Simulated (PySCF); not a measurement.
# C₄H₄BFO: core binding energies at several levels of theory, part 3 of 4

PySCF 2.14.0. Atoms count from 0.

## Step 7: Core holes by ΔSCF: HF, X2C

The job: settings as JSON, then the geometry in Å.

```
{"job": {"kind": "xps", "xc": "HF"}, "charge": 0, "multiplicity": 1}
B      1.834939     0.113399    -1.081007
C      0.537473    -0.007058    -0.322286
C     -0.150727     0.876169     0.495885
C     -1.336051     0.249939     0.940303
C     -1.284390    -0.989301     0.352939
F     -2.118212    -1.983731     0.415740
O     -0.220229    -1.175430    -0.383289
H      2.247458    -0.793740    -1.760230
H      2.446820     1.150427    -0.987755
H      0.190285     1.881456     0.738525
H     -2.120348     0.628745     1.589304
```

With the program's defaults for keys left out, this is: delta-SCF UKS HF, pcX-2 on the ionised atom, pcseg-1 elsewhere, spin-free X2C.

Output:

```text
ground state, core basis on atom 0 (B), 149 functions
  cycle   1  E = -352.69680114  |g| = 7.36e-01
  cycle   2  E = -352.81153470  |g| = 4.18e-01
  cycle   3  E = -352.84675385  |g| = 8.12e-02
  cycle   4  E = -352.84918138  |g| = 2.66e-02
  cycle   5  E = -352.84944233  |g| = 8.35e-03
  cycle   6  E = -352.84948583  |g| = 3.65e-03
  cycle   7  E = -352.84949786  |g| = 1.70e-03
  cycle   8  E = -352.84950058  |g| = 5.21e-04
  cycle   9  E = -352.84950091  |g| = 2.30e-04
  E(ground) = -352.84950091 Eh
hole in B 1s of atom 0
  cycle   1  E = -345.24634656  |g| = 1.14e+00
  cycle   2  E = -345.40942939  |g| = 7.16e-01
  cycle   3  E = -345.64581896  |g| = 1.97e-01
  cycle   4  E = -345.66787728  |g| = 4.39e-02
  cycle   5  E = -345.67018859  |g| = 2.52e-02
  cycle   6  E = -345.67206777  |g| = 2.32e-02
  cycle   7  E = -345.67370936  |g| = 2.37e-02
  cycle   8  E = -345.67186250  |g| = 2.22e-02
  cycle   9  E = -345.66517833  |g| = 2.30e-02
  cycle  10  E = -345.66521885  |g| = 1.32e-02
  cycle  11  E = -345.66526906  |g| = 7.51e-03
  cycle  12  E = -345.66534138  |g| = 3.07e-03
  cycle  13  E = -345.66536152  |g| = 1.09e-03
  cycle  14  E = -345.66536106  |g| = 7.76e-04
  cycle  15  E = -345.66536040  |g| = 1.11e-03
  cycle  16  E = -345.66536189  |g| = 3.21e-04
  E(ion) = -345.66536189 Eh   <S^2> = 0.8636   hole on atom = 1.000   binding energy = 195.490 eV
ground state, core basis on atom 1 (C), 149 functions
  cycle   1  E = -352.86367221  |g| = 3.37e-02
  cycle   2  E = -352.86383583  |g| = 7.31e-03
  cycle   3  E = -352.86384865  |g| = 3.59e-03
  cycle   4  E = -352.86385180  |g| = 5.73e-04
  cycle   5  E = -352.86385197  |g| = 2.21e-04
  E(ground) = -352.86385197 Eh
hole in C 1s of atom 1
  cycle   1  E = -341.58238132  |g| = 1.50e+00
  cycle   2  E = -341.85729297  |g| = 9.34e-01
  cycle   3  E = -342.14846980  |g| = 1.39e-01
  cycle   4  E = -342.15788025  |g| = 3.70e-02
  cycle   5  E = -342.15897848  |g| = 1.95e-02
  cycle   6  E = -342.15961144  |g| = 1.13e-02
  cycle   7  E = -342.15991937  |g| = 6.38e-03
  cycle   8  E = -342.16003771  |g| = 4.09e-03
  cycle   9  E = -342.16010090  |g| = 2.56e-03
  cycle  10  E = -342.16013811  |g| = 1.50e-03
  cycle  11  E = -342.16014896  |g| = 9.34e-04
  cycle  12  E = -342.16015329  |g| = 5.68e-04
  cycle  13  E = -342.16015501  |g| = 2.68e-04
  E(ion) = -342.16015501 Eh   <S^2> = 0.8105   hole on atom = 1.000   binding energy = 291.262 eV
ground state, core basis on atom 2 (C), 149 functions
  cycle   1  E = -352.86099235  |g| = 2.98e-02
  cycle   2  E = -352.86110872  |g| = 8.77e-03
  cycle   3  E = -352.86112430  |g| = 4.94e-03
  cycle   4  E = -352.86112999  |g| = 6.27e-04
  cycle   5  E = -352.86113015  |g| = 3.00e-04
  E(ground) = -352.86113015 Eh
hole in C 1s of atom 2
  cycle   1  E = -341.57988150  |g| = 1.50e+00
  cycle   2  E = -341.85361295  |g| = 9.29e-01
  cycle   3  E = -342.14264970  |g| = 1.53e-01
  cycle   4  E = -342.15327442  |g| = 5.53e-02
  cycle   5  E = -342.15514064  |g| = 2.42e-02
  cycle   6  E = -342.15652439  |g| = 1.80e-02
  cycle   7  E = -342.15793777  |g| = 1.49e-02
  cycle   8  E = -342.15904067  |g| = 1.40e-02
  cycle   9  E = -342.16072268  |g| = 1.28e-02
  cycle  10  E = -342.16359472  |g| = 8.11e-03
  cycle  11  E = -342.16364910  |g| = 4.00e-03
  cycle  12  E = -342.16374767  |g| = 1.91e-03
  cycle  13  E = -342.16375762  |g| = 8.72e-04
  cycle  14  E = -342.16375927  |g| = 5.00e-04
  cycle  15  E = -342.16376026  |g| = 3.55e-04
  E(ion) = -342.16376026 Eh   <S^2> = 1.1663   hole on atom = 1.000   binding energy = 291.090 eV
ground state, core basis on atom 3 (C), 149 functions
  cycle   1  E = -352.86246652  |g| = 3.00e-02
  cycle   2  E = -352.86259328  |g| = 6.37e-03
  cycle   3  E = -352.86260526  |g| = 3.42e-03
  cycle   4  E = -352.86260834  |g| = 6.22e-04
  cycle   5  E = -352.86260862  |g| = 2.84e-04
  E(ground) = -352.86260862 Eh
hole in C 1s of atom 3
  cycle   1  E = -341.60372991  |g| = 1.50e+00
  cycle   2  E = -341.91616171  |g| = 8.58e-01
  cycle   3  E = -342.16037045  |g| = 1.47e-01
  cycle   4  E = -342.16930844  |g| = 5.24e-02
  cycle   5  E = -342.17076991  |g| = 1.94e-02
  cycle   6  E = -342.17137949  |g| = 1.20e-02
  cycle   7  E = -342.17177088  |g| = 7.19e-03
  cycle   8  E = -342.17196748  |g| = 4.82e-03
  cycle   9  E = -342.17208378  |g| = 3.63e-03
  cycle  10  E = -342.17216740  |g| = 2.96e-03
  cycle  11  E = -342.17222644  |g| = 2.79e-03
  cycle  12  E = -342.17227533  |g| = 2.72e-03
  cycle  13  E = -342.17232959  |g| = 2.68e-03
  cycle  14  E = -342.17240649  |g| = 2.62e-03
  cycle  15  E = -342.17268395  |g| = 2.10e-03
  cycle  16  E = -342.17284869  |g| = 1.17e-03
  cycle  17  E = -342.17282199  |g| = 1.29e-03
  cycle  18  E = -342.17285913  |g| = 4.21e-04
  cycle  19  E = -342.17285621  |g| = 4.94e-04
  E(ion) = -342.17285621 Eh   <S^2> = 0.9131   hole on atom = 1.000   binding energy = 290.883 eV
ground state, core basis on atom 4 (C), 149 functions
  cycle   1  E = -352.87059169  |g| = 4.01e-02
  cycle   2  E = -352.87082912  |g| = 1.25e-02
  cycle   3  E = -352.87085994  |g| = 5.21e-03
  cycle   4  E = -352.87086627  |g| = 6.51e-04
  cycle   5  E = -352.87086648  |g| = 3.29e-04
  E(ground) = -352.87086648 Eh
hole in C 1s of atom 4
  cycle   1  E = -341.44858303  |g| = 1.50e+00
  cycle   2  E = -341.65372551  |g| = 1.08e+00
  cycle   3  E = -342.01855194  |g| = 1.61e-01
  cycle   4  E = -342.03279112  |g| = 5.33e-02
  cycle   5  E = -342.03542978  |g| = 3.07e-02
  cycle   6  E = -342.03766791  |g| = 2.17e-02
  cycle   7  E = -342.03948034  |g| = 1.82e-02
  cycle   8  E = -342.04078264  |g| = 1.73e-02
  cycle   9  E = -342.04267248  |g| = 1.63e-02
  cycle  10  E = -342.04586524  |g| = 1.27e-02
  cycle  11  E = -342.04795193  |g| = 6.27e-03
  cycle  12  E = -342.04755271  |g| = 7.47e-03
  cycle  13  E = -342.04807295  |g| = 1.82e-03
  cycle  14  E = -342.04807083  |g| = 1.38e-03
  cycle  15  E = -342.04808284  |g| = 4.86e-04
  E(ion) = -342.04808284 Eh   <S^2> = 1.3356   hole on atom = 1.000   binding energy = 294.503 eV
ground state, core basis on atom 5 (F), 149 functions
  cycle   1  E = -352.91378067  |g| = 4.24e-02
  cycle   2  E = -352.91393385  |g| = 1.13e-02
  cycle   3  E = -352.91395393  |g| = 5.88e-03
  cycle   4  E = -352.91395976  |g| = 8.42e-04
  cycle   5  E = -352.91396016  |g| = 2.59e-04
  E(ground) = -352.91396016 Eh
hole in F 1s of atom 5
  cycle   1  E = -326.52808576  |g| = 2.56e+00
  cycle   2  E = -327.19469727  |g| = 1.16e+00
  cycle   3  E = -327.42317541  |g| = 9.34e-02
  cycle   4  E = -327.42633120  |g| = 3.30e-02
  cycle   5  E = -327.42692652  |g| = 1.32e-02
  cycle   6  E = -327.42719889  |g| = 5.86e-03
  cycle   7  E = -327.42724700  |g| = 2.15e-03
  cycle   8  E = -327.42725800  |g| = 1.39e-03
  cycle   9  E = -327.42726474  |g| = 1.23e-03
  cycle  10  E = -327.42726846  |g| = 1.24e-03
  cycle  11  E = -327.42726469  |g| = 1.21e-03
  cycle  12  E = -327.42723266  |g| = 9.03e-04
  cycle  13  E = -327.42721394  |g| = 4.53e-04
  E(ion) = -327.42721394 Eh   <S^2> = 0.7619   hole on atom = 1.000   binding energy = 693.530 eV
ground state, core basis on atom 6 (O), 149 functions
  cycle   1  E = -352.89111586  |g| = 6.88e-02
  cycle   2  E = -352.89156527  |g| = 3.89e-02
  cycle   3  E = -352.89179335  |g| = 4.39e-03
  cycle   4  E = -352.89179733  |g| = 9.97e-04
  cycle   5  E = -352.89179758  |g| = 4.66e-04
  E(ground) = -352.89179758 Eh
hole in O 1s of atom 6
  cycle   1  E = -332.22367473  |g| = 2.21e+00
  cycle   2  E = -332.70063079  |g| = 1.23e+00
  cycle   3  E = -333.04132178  |g| = 1.37e-01
  cycle   4  E = -333.04774985  |g| = 4.41e-02
  cycle   5  E = -333.04873761  |g| = 1.57e-02
  cycle   6  E = -333.04901513  |g| = 6.45e-03
  cycle   7  E = -333.04906908  |g| = 2.39e-03
  cycle   8  E = -333.04907915  |g| = 1.23e-03
  cycle   9  E = -333.04908419  |g| = 9.20e-04
  cycle  10  E = -333.04908788  |g| = 7.98e-04
  cycle  11  E = -333.04909250  |g| = 6.69e-04
  cycle  12  E = -333.04909779  |g| = 5.80e-04
  cycle  13  E = -333.04909954  |g| = 5.93e-04
  cycle  14  E = -333.04909854  |g| = 5.65e-04
  cycle  15  E = -333.04909470  |g| = 3.63e-04
  E(ion) = -333.04909470 Eh   <S^2> = 0.7713   hole on atom = 1.000   binding energy = 539.947 eV
```

Wall time 41 s (1 thread of Arm Neoverse V1, shared host); peak memory 0.58 GiB.

The holes in one table. −ε is the ground-state orbital energy:

| hole | stands for | environment | ΔSCF (eV) | −ε (eV) | ⟨S²⟩ |
| --- | --- | --- | --- | --- | --- |
| B1s on B0 | B0 | boron bonded to C, 2 H | 195.49 (doubtful) | 206.9 | 0.864 |
| C1s on C1 | C1 | substituted aromatic carbon next to the ring oxygen | 291.26 | 307.0 | 0.810 |
| C1s on C2 | C2 | aromatic CH | 291.09 (doubtful) | 307.0 | 1.166 |
| C1s on C3 | C3 | aromatic CH | 290.88 (doubtful) | 306.4 | 0.913 |
| C1s on C4 | C4 | aromatic carbon bearing fluorine | 294.50 (doubtful) | 310.8 | 1.336 |
| F1s on F5 | F5 | aryl fluorine | 693.53 | 718.0 | 0.762 |
| O1s on O6 | O6 | aromatic ring oxygen | 539.95 | 562.4 | 0.771 |

Doubtful: the ion did not converge, its hole moved, or its ⟨S²⟩ is well above 0.75.

## Step 8: Core holes by ΔSCF: SCAN, X2C

Same as in step 7 but for these lines:

```diff
@@ -1,2 +1,2 @@
-{"job": {"kind": "xps", "xc": "HF"}, "charge": 0, "multiplicity": 1}
+{"job": {"kind": "xps", "basis": "pcX-1"}, "charge": 0, "multiplicity": 1}
 B      1.834939     0.113399    -1.081007
```

With the program's defaults for keys left out, this is: delta-SCF UKS SCAN, pcX-1 on the ionised atom, pcseg-1 elsewhere, spin-free X2C.

Output:

```text
ground state, core basis on atom 0 (B), 128 functions
  cycle   1  E = -354.60743719  |g| = 6.06e-01
  cycle   2  E = -354.41952287  |g| = 1.08e+00
  cycle   3  E = -354.68335237  |g| = 1.98e-01
  cycle   4  E = -354.69187016  |g| = 7.93e-02
  cycle   5  E = -354.69328702  |g| = 3.02e-02
  cycle   6  E = -354.69351963  |g| = 1.31e-02
  cycle   7  E = -354.69355612  |g| = 3.91e-03
  cycle   8  E = -354.69355967  |g| = 6.06e-04
  cycle   9  E = -354.69356018  |g| = 4.40e-04
  E(ground) = -354.70222225 Eh
hole in B 1s of atom 0
  cycle   1  E = -347.09579340  |g| = 1.16e+00
  cycle   2  E = -345.63339802  |g| = 1.79e+00
  cycle   3  E = -347.22332690  |g| = 6.54e-01
  cycle   4  E = -347.43760458  |g| = 3.79e-01
  cycle   5  E = -347.51740423  |g| = 1.37e-01
  cycle   6  E = -347.52601995  |g| = 4.74e-02
  cycle   7  E = -347.52785473  |g| = 3.52e-02
  cycle   8  E = -347.52888572  |g| = 1.96e-02
  cycle   9  E = -347.52976528  |g| = 1.43e-02
  cycle  10  E = -347.53015913  |g| = 1.04e-02
  cycle  11  E = -347.53030393  |g| = 4.93e-03
  cycle  12  E = -347.53031719  |g| = 3.23e-03
  cycle  13  E = -347.53032195  |g| = 1.90e-03
  cycle  14  E = -347.53032788  |g| = 9.94e-04
  cycle  15  E = -347.53033010  |g| = 9.21e-04
  cycle  16  E = -347.53033166  |g| = 7.03e-04
  cycle  17  E = -347.53033436  |g| = 3.83e-04
  E(ion) = -347.53942075 Eh   <S^2> = 1.1106   hole on atom = 1.000   binding energy = 194.910 eV
ground state, core basis on atom 1 (C), 128 functions
  cycle   1  E = -354.69443472  |g| = 3.08e-02
  cycle   2  E = -354.69416219  |g| = 4.28e-02
  cycle   3  E = -354.69457285  |g| = 1.03e-02
  cycle   4  E = -354.69458891  |g| = 7.74e-03
  cycle   5  E = -354.69460581  |g| = 1.29e-03
  cycle   6  E = -354.69460552  |g| = 4.45e-04
  E(ground) = -354.70256476 Eh
hole in C 1s of atom 1
  cycle   1  E = -343.40262646  |g| = 1.51e+00
  cycle   2  E = -342.04163742  |g| = 2.22e+00
  cycle   3  E = -343.83830905  |g| = 5.44e-01
  cycle   4  E = -343.88894958  |g| = 4.22e-01
  cycle   5  E = -343.97608776  |g| = 9.60e-02
  cycle   6  E = -343.98007243  |g| = 2.39e-02
  cycle   7  E = -343.98026339  |g| = 1.65e-02
  cycle   8  E = -343.98037790  |g| = 5.58e-03
  cycle   9  E = -343.98039436  |g| = 1.84e-03
  cycle  10  E = -343.98039961  |g| = 1.03e-03
  cycle  11  E = -343.98040185  |g| = 7.41e-04
  cycle  12  E = -343.98040317  |g| = 5.63e-04
  cycle  13  E = -343.98040302  |g| = 2.43e-04
  E(ion) = -343.98734767 Eh   <S^2> = 0.7733   hole on atom = 1.000   binding energy = 291.576 eV
ground state, core basis on atom 2 (C), 128 functions
  cycle   1  E = -354.69564813  |g| = 4.98e-02
  cycle   2  E = -354.69397050  |g| = 9.29e-02
  cycle   3  E = -354.69612689  |g| = 1.77e-02
  cycle   4  E = -354.69620603  |g| = 6.10e-03
  cycle   5  E = -354.69621390  |g| = 1.72e-03
  cycle   6  E = -354.69621638  |g| = 4.71e-04
  E(ground) = -354.70399471 Eh
hole in C 1s of atom 2
  cycle   1  E = -343.41429662  |g| = 1.51e+00
  cycle   2  E = -342.47715052  |g| = 1.98e+00
  cycle   3  E = -343.82550160  |g| = 6.05e-01
  cycle   4  E = -343.90165485  |g| = 4.50e-01
  cycle   5  E = -343.98510822  |g| = 1.26e-01
  cycle   6  E = -343.98970007  |g| = 7.45e-02
  cycle   7  E = -343.99266055  |g| = 2.39e-02
  cycle   8  E = -343.99296875  |g| = 8.47e-03
  cycle   9  E = -343.99302032  |g| = 4.67e-03
  cycle  10  E = -343.99304864  |g| = 2.63e-03
  cycle  11  E = -343.99307186  |g| = 1.49e-03
  cycle  12  E = -343.99308005  |g| = 9.94e-04
  cycle  13  E = -343.99308133  |g| = 6.59e-04
  cycle  14  E = -343.99308174  |g| = 2.13e-04
  E(ion) = -344.00018579 Eh   <S^2> = 0.7943   hole on atom = 1.000   binding energy = 291.265 eV
ground state, core basis on atom 3 (C), 128 functions
  cycle   1  E = -354.69612988  |g| = 4.54e-02
  cycle   2  E = -354.69531710  |g| = 7.07e-02
  cycle   3  E = -354.69657073  |g| = 8.25e-03
  cycle   4  E = -354.69657106  |g| = 8.50e-03
  cycle   5  E = -354.69658890  |g| = 1.06e-03
  cycle   6  E = -354.69658791  |g| = 3.68e-04
  E(ground) = -354.70468194 Eh
hole in C 1s of atom 3
  cycle   1  E = -343.42178710  |g| = 1.51e+00
  cycle   2  E = -342.47284200  |g| = 1.98e+00
  cycle   3  E = -343.79351886  |g| = 6.51e-01
  cycle   4  E = -343.89386305  |g| = 4.60e-01
  cycle   5  E = -343.98927860  |g| = 1.31e-01
  cycle   6  E = -343.99488779  |g| = 5.55e-02
  cycle   7  E = -343.99591960  |g| = 1.27e-02
  cycle   8  E = -343.99600299  |g| = 4.99e-03
  cycle   9  E = -343.99602371  |g| = 2.89e-03
  cycle  10  E = -343.99603261  |g| = 1.97e-03
  cycle  11  E = -343.99603941  |g| = 9.08e-04
  cycle  12  E = -343.99604215  |g| = 5.24e-04
  cycle  13  E = -343.99604377  |g| = 3.47e-04
  E(ion) = -344.00404560 Eh   <S^2> = 0.7752   hole on atom = 1.000   binding energy = 291.179 eV
ground state, core basis on atom 4 (C), 128 functions
  cycle   1  E = -354.69395839  |g| = 4.36e-02
  cycle   2  E = -354.69311180  |g| = 7.14e-02
  cycle   3  E = -354.69431908  |g| = 9.79e-03
  cycle   4  E = -354.69433224  |g| = 7.40e-03
  cycle   5  E = -354.69434638  |g| = 8.98e-04
  cycle   6  E = -354.69434499  |g| = 4.23e-04
  E(ground) = -354.70258767 Eh
hole in C 1s of atom 4
  cycle   1  E = -343.28155813  |g| = 1.52e+00
  cycle   2  E = -338.00695412  |g| = 3.28e+00
  cycle   3  E = -342.29389061  |g| = 1.68e+00
  cycle   4  E = -343.78234348  |g| = 4.75e-01
  cycle   5  E = -343.82454287  |g| = 2.91e-01
  cycle   6  E = -343.85149405  |g| = 1.59e-01
  cycle   7  E = -343.86097783  |g| = 4.51e-02
  cycle   8  E = -343.86171958  |g| = 2.54e-02
  cycle   9  E = -343.86211147  |g| = 7.01e-03
  cycle  10  E = -343.86219816  |g| = 4.82e-03
  cycle  11  E = -343.86227740  |g| = 3.88e-03
  cycle  12  E = -343.86233069  |g| = 2.29e-03
  cycle  13  E = -343.86234745  |g| = 1.29e-03
  cycle  14  E = -343.86235039  |g| = 7.57e-04
  cycle  15  E = -343.86235149  |g| = 4.38e-04
  E(ion) = -343.87046484 Eh   <S^2> = 0.8184   hole on atom = 1.000   binding energy = 294.757 eV
ground state, core basis on atom 5 (F), 128 functions
  cycle   1  E = -354.69297113  |g| = 4.48e-02
  cycle   2  E = -354.69220489  |g| = 6.50e-02
  cycle   3  E = -354.69318491  |g| = 1.51e-02
  cycle   4  E = -354.69321774  |g| = 1.14e-02
  cycle   5  E = -354.69325274  |g| = 1.50e-03
  cycle   6  E = -354.69325328  |g| = 7.60e-04
  cycle   7  E = -354.69325238  |g| = 1.02e-04
  E(ground) = -354.70267614 Eh
hole in F 1s of atom 5
  cycle   1  E = -328.27769117  |g| = 2.57e+00
  cycle   2  E = -325.64799895  |g| = 2.77e+00
  cycle   3  E = -326.85207353  |g| = 1.71e+00
  cycle   4  E = -329.03362386  |g| = 5.15e-01
  cycle   5  E = -329.08419967  |g| = 3.74e-01
  cycle   6  E = -329.14422707  |g| = 2.03e-01
  cycle   7  E = -329.16268648  |g| = 6.46e-02
  cycle   8  E = -329.16436059  |g| = 7.90e-03
  cycle   9  E = -329.16437539  |g| = 5.60e-03
  cycle  10  E = -329.16439131  |g| = 1.66e-03
  cycle  11  E = -329.16439294  |g| = 4.92e-04
  E(ion) = -329.17912904 Eh   <S^2> = 0.7564   hole on atom = 1.000   binding energy = 694.531 eV
ground state, core basis on atom 6 (O), 128 functions
  cycle   1  E = -354.69760033  |g| = 3.08e-02
  cycle   2  E = -354.69738699  |g| = 4.23e-02
  cycle   3  E = -354.69766288  |g| = 1.17e-02
  cycle   4  E = -354.69767366  |g| = 7.50e-03
  cycle   5  E = -354.69768744  |g| = 9.65e-04
  cycle   6  E = -354.69768643  |g| = 2.92e-04
  E(ground) = -354.70323480 Eh
hole in O 1s of atom 6
  cycle   1  E = -334.00318951  |g| = 2.23e+00
  cycle   2  E = -332.90161709  |g| = 2.51e+00
  cycle   3  E = -334.50461030  |g| = 8.10e-01
  cycle   4  E = -334.64513211  |g| = 5.66e-01
  cycle   5  E = -334.81674941  |g| = 1.26e-01
  cycle   6  E = -334.82188085  |g| = 7.90e-02
  cycle   7  E = -334.82412078  |g| = 1.61e-02
  cycle   8  E = -334.82418992  |g| = 1.06e-02
  cycle   9  E = -334.82425105  |g| = 3.96e-03
  cycle  10  E = -334.82425931  |g| = 1.24e-03
  cycle  11  E = -334.82425986  |g| = 5.10e-04
  cycle  12  E = -334.82426043  |g| = 3.13e-04
  E(ion) = -334.83139739 Eh   <S^2> = 0.7624   hole on atom = 1.000   binding energy = 540.740 eV
```

Run time: 44 s. Hardware: 1 thread of Arm Neoverse V1, shared host; peak memory 0.58 GiB.

The holes in one table. −ε is the ground-state orbital energy:

| hole | stands for | environment | ΔSCF (eV) | −ε (eV) | ⟨S²⟩ |
| --- | --- | --- | --- | --- | --- |
| B1s on B0 | B0 | boron bonded to C, 2 H | 194.91 (doubtful) | 179.8 | 1.111 |
| C1s on C1 | C1 | substituted aromatic carbon next to the ring oxygen | 291.58 | 274.9 | 0.773 |
| C1s on C2 | C2 | aromatic CH | 291.27 | 274.6 | 0.794 |
| C1s on C3 | C3 | aromatic CH | 291.18 | 274.4 | 0.775 |
| C1s on C4 | C4 | aromatic carbon bearing fluorine | 294.76 | 278.2 | 0.818 |
| F1s on F5 | F5 | aryl fluorine | 694.53 | 668.3 | 0.756 |
| O1s on O6 | O6 | aromatic ring oxygen | 540.74 | 519.1 | 0.762 |

Doubtful: the ion did not converge, its hole moved, or its ⟨S²⟩ is well above 0.75.

(Part 3 of 4 ends here.)
